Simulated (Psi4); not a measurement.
**CH2NSn (SMILES N#[C][SnH2]): UHF/def2-SVPD (core potential)**

Aim: the energy change on altering one bond length of CH2NSn at UHF/def2-SVPD (core potential), from 2 runs. 

The calculation is run with Psi4 1.11.

2 further runs of the same task are left out: 2 set aside as unsound or not needed.

## (1) Starting point

CH2NSn has 5 atoms, charge 0, and is taken as a doublet. SMILES: `N#[C][SnH2]`. The coordinates come from a PBE0-D4/def2-TZVP relaxation.

Bond lengths: N1–C2 1.154 Å, C2–Sn3 2.115 Å, Sn3–H4 1.710 Å, Sn3–H5 1.710 Å. Angles: N1–C2–Sn3 175.8°, C2–Sn3–H4 105.7°, C2–Sn3–H5 105.7°, H4–Sn3–H5 113.6°.

## (2) Energy and forces at UHF/def2-SVPD (core potential)

Contents of ch2nsn.dat:

```
memory 1.6 GB

molecule mol {
  0 2
  N      0.833800    -1.535700     1.665600
  C      0.506000    -0.851500     0.796000
  Sn     0.009600     0.331100    -0.886300
  H     -1.648500     0.038200    -1.184000
  H      0.349000     1.944400    -0.432600
  symmetry c1
  no_reorient
  no_com
}

set basis def2-SVPD
set reference uhf
set puream true
set e_convergence 1e-09
set d_convergence 1e-08
set scf_type pk
set maxiter 100

energy_value, wavefunction = gradient("hf", return_wfn=True)
oeprop(wavefunction, "WIBERG_LOWDIN_INDICES", "DIPOLE", "MAYER_INDICES")
```

Started as:

```bash
$ psi4 -n 1 ch2nsn.dat ch2nsn.out
```

ch2nsn.out:

```text
[...]
    !!!  WARNING: ECP capability is in beta. Please check occupations closely.  !!!
[...]
  Running in c1 symmetry.
[...]
  Nuclear repulsion =   94.907877767547262
[...]
  Multiplicity = 2
[...]
  Nalpha       = 19
  Nbeta        = 18
[...]
    Number of basis functions: 88
[...]
   @UHF iter   1:  -306.64878379200309   -1.98792e+00   3.41643e-03 DIIS/ADIIS
[...]
   @UHF iter  21:  -306.70920281718026   -1.81899e-12   6.30790e-09 DIIS
[...]
   @S^2 Observed:                7.718012485E-01
[...]
    Orbital Energies [Eh]
    ---------------------
    Alpha Occupied:
       1A    -15.581286     2A    -11.257236     3A     -5.912184
       4A     -4.103478     5A     -4.099766     6A     -4.096479
       7A     -1.371776     8A     -1.366766     9A     -1.366555
      10A     -1.361948    11A     -1.361947    12A     -1.206675
      13A     -0.750159    14A     -0.597129    15A     -0.524162
      16A     -0.504469    17A     -0.489597    18A     -0.467644
      19A     -0.354919
    Alpha Virtual:
      20A      0.052104    21A      0.068458    22A      0.082342
      23A      0.103843    24A      0.126391    25A      0.129494
[...]
  @UHF Final Energy:  -306.70920281718026
   => Energetics <=
    Nuclear Repulsion Energy =             94.9078777675472622
    One-Electron Energy =                -690.1967289010708555
    Two-Electron Energy =                 288.5796483163433663
    Total Energy =                       -306.7092028171802554
  UHF NO Occupations:
  HONO-2 :   17  A 1.9980959
  HONO-1 :   18  A 1.9929698
[...]
  -Total Gradient:
     Atom            X                  Y                   Z
    ------   -----------------  -----------------  -----------------
       1        0.011624670668    -0.024133165257     0.030568334348
       2       -0.014321341109     0.030100680972    -0.038560109513
       3        0.003391165968    -0.006380623033     0.007170580095
       4       -0.001116361396    -0.000526371566     0.000118119558
       5        0.000421865868     0.000939478884     0.000703075510
[...]
 Multipole Moments:
 ------------------------------------------------------------------------------------
     Multipole            Electronic (a.u.)      Nuclear  (a.u.)        Total (a.u.)
 ------------------------------------------------------------------------------------
 L = 1.  Multiply by 2.5417464519 to convert [e a0] to [Debye]
 Dipole X            :        -15.0938050           14.7101951           -0.3836099
 Dipole Y            :         13.4298907          -12.4572636            0.9726271
 Dipole Z            :          7.3917076           -8.8439183           -1.4522107
 Magnitude           :                                                    1.7894345
[...]
```

Run time: 8.1 s. Hardware: 1 thread of AMD EPYC 7R43 (Zen 3), shared host; peak memory 0.3 GiB.

## (3) The distorted shape: the energy at UHF/def2-SVPD (core potential)

Contents of ch2nsn.dat:

```
memory 1600 MB

molecule m {
  0 2
  N      1.331276    -1.447822     1.754918
  C      1.003476    -0.763622     0.885318
  Sn     0.507076     0.418978    -0.796982
  H     -1.648500     0.038200    -1.184000
  H      0.846476     2.032278    -0.343282
  symmetry c1
}

set {
  reference     uhf
  puream        true
  e_convergence 1e-09
  d_convergence 1e-08
  scf_type      pk
  maxiter       100
}

E, wfn = energy('hf/def2-SVPD', return_wfn=True)
oeprop(wfn, 'DIPOLE', 'WIBERG_LOWDIN_INDICES', 'MAYER_INDICES')
print_variables()
```

Started as:

```bash
$ psi4 -n 1 ch2nsn.dat ch2nsn.out
```

ch2nsn.out:

```text
[...]
    !!!  WARNING: ECP capability is in beta. Please check occupations closely.  !!!
[...]
  Running in c1 symmetry.
[...]
  Nuclear repulsion =   93.121091603709417
[...]
  Multiplicity = 2
[...]
  Nalpha       = 19
  Nbeta        = 18
[...]
    Number of basis functions: 88
[...]
   @UHF iter   1:  -306.60102430663483   -2.03164e+00   3.54074e-03 ADIIS/DIIS
[...]
   @UHF iter  25:  -306.67169523146839   -4.09273e-12   5.65843e-09 DIIS
[...]
   @S^2 Observed:                8.463723920E-01
[...]
    Orbital Energies [Eh]
    ---------------------
    Alpha Occupied:
       1A    -15.585831     2A    -11.262209     3A     -5.920874
       4A     -4.112384     5A     -4.108200     6A     -4.104442
       7A     -1.379276     8A     -1.375287     9A     -1.373288
      10A     -1.370768    11A     -1.368596    12A     -1.209119
      13A     -0.738456    14A     -0.592198    15A     -0.525139
      16A     -0.492722    17A     -0.490351    18A     -0.462055
      19A     -0.362152
    Alpha Virtual:
      20A      0.024703    21A      0.060150    22A      0.075623
      23A      0.098890    24A      0.127915    25A      0.130282
[...]
  @UHF Final Energy:  -306.67169523146839
   => Energetics <=
    Nuclear Repulsion Energy =             93.1210916037094165
    One-Electron Energy =                -686.4494092673130581
    Two-Electron Energy =                 286.6566224321352934
    Total Energy =                       -306.6716952314683908
  UHF NO Occupations:
  HONO-2 :   17  A 1.9962722
  HONO-1 :   18  A 1.9561043
[...]
 Multipole Moments:
 ------------------------------------------------------------------------------------
     Multipole            Electronic (a.u.)      Nuclear  (a.u.)        Total (a.u.)
 ------------------------------------------------------------------------------------
 L = 1.  Multiply by 2.5417464519 to convert [e a0] to [Debye]
 Dipole X            :         -5.7717216            5.6929769           -0.0787447
 Dipole Y            :         18.3123269          -17.2965893            1.0157376
 Dipole Z            :        -27.7948653           26.4920467           -1.3028187
 Magnitude           :                                                    1.6538622
[...]
```

Wall time 4.2 s (1 thread of AMD EPYC 7R43 (Zen 3), shared host); peak memory 0.3 GiB.

## (4) Summary of results

At UHF/def2-SVPD (core potential):

```
                                                          quantity          value
                                         first shape: total energy  -306.70920 Eh
                                        first shape: dipole moment         4.55 D
                   first shape: HOMO energy (highest over α and β)       -9.66 eV
                    first shape: LUMO energy (lowest over α and β)       -0.44 eV
                                                 first shape: ⟨S²⟩          0.772
                             first shape: largest force on an atom     2.621 eV/Å
                                     distorted shape: total energy  -306.67170 Eh
                                    distorted shape: dipole moment         4.20 D
               distorted shape: HOMO energy (highest over α and β)       -9.85 eV
                distorted shape: LUMO energy (lowest over α and β)       -0.76 eV
                                             distorted shape: ⟨S²⟩          0.846
energy change with the Sn3–H4 bond stretched from 1.710 to 2.223 Å       1.021 eV
```

What this shows: With the Sn3–H4 bond stretched from 1.710 to 2.223 Å the energy rises by 1.02 eV (98 kJ/mol). The first shape isn't relaxed at this level, so the change isn't measured from a minimum. The largest force (first shape) is 2.62 eV/Å: the shape isn't a stationary point for this species at this level.
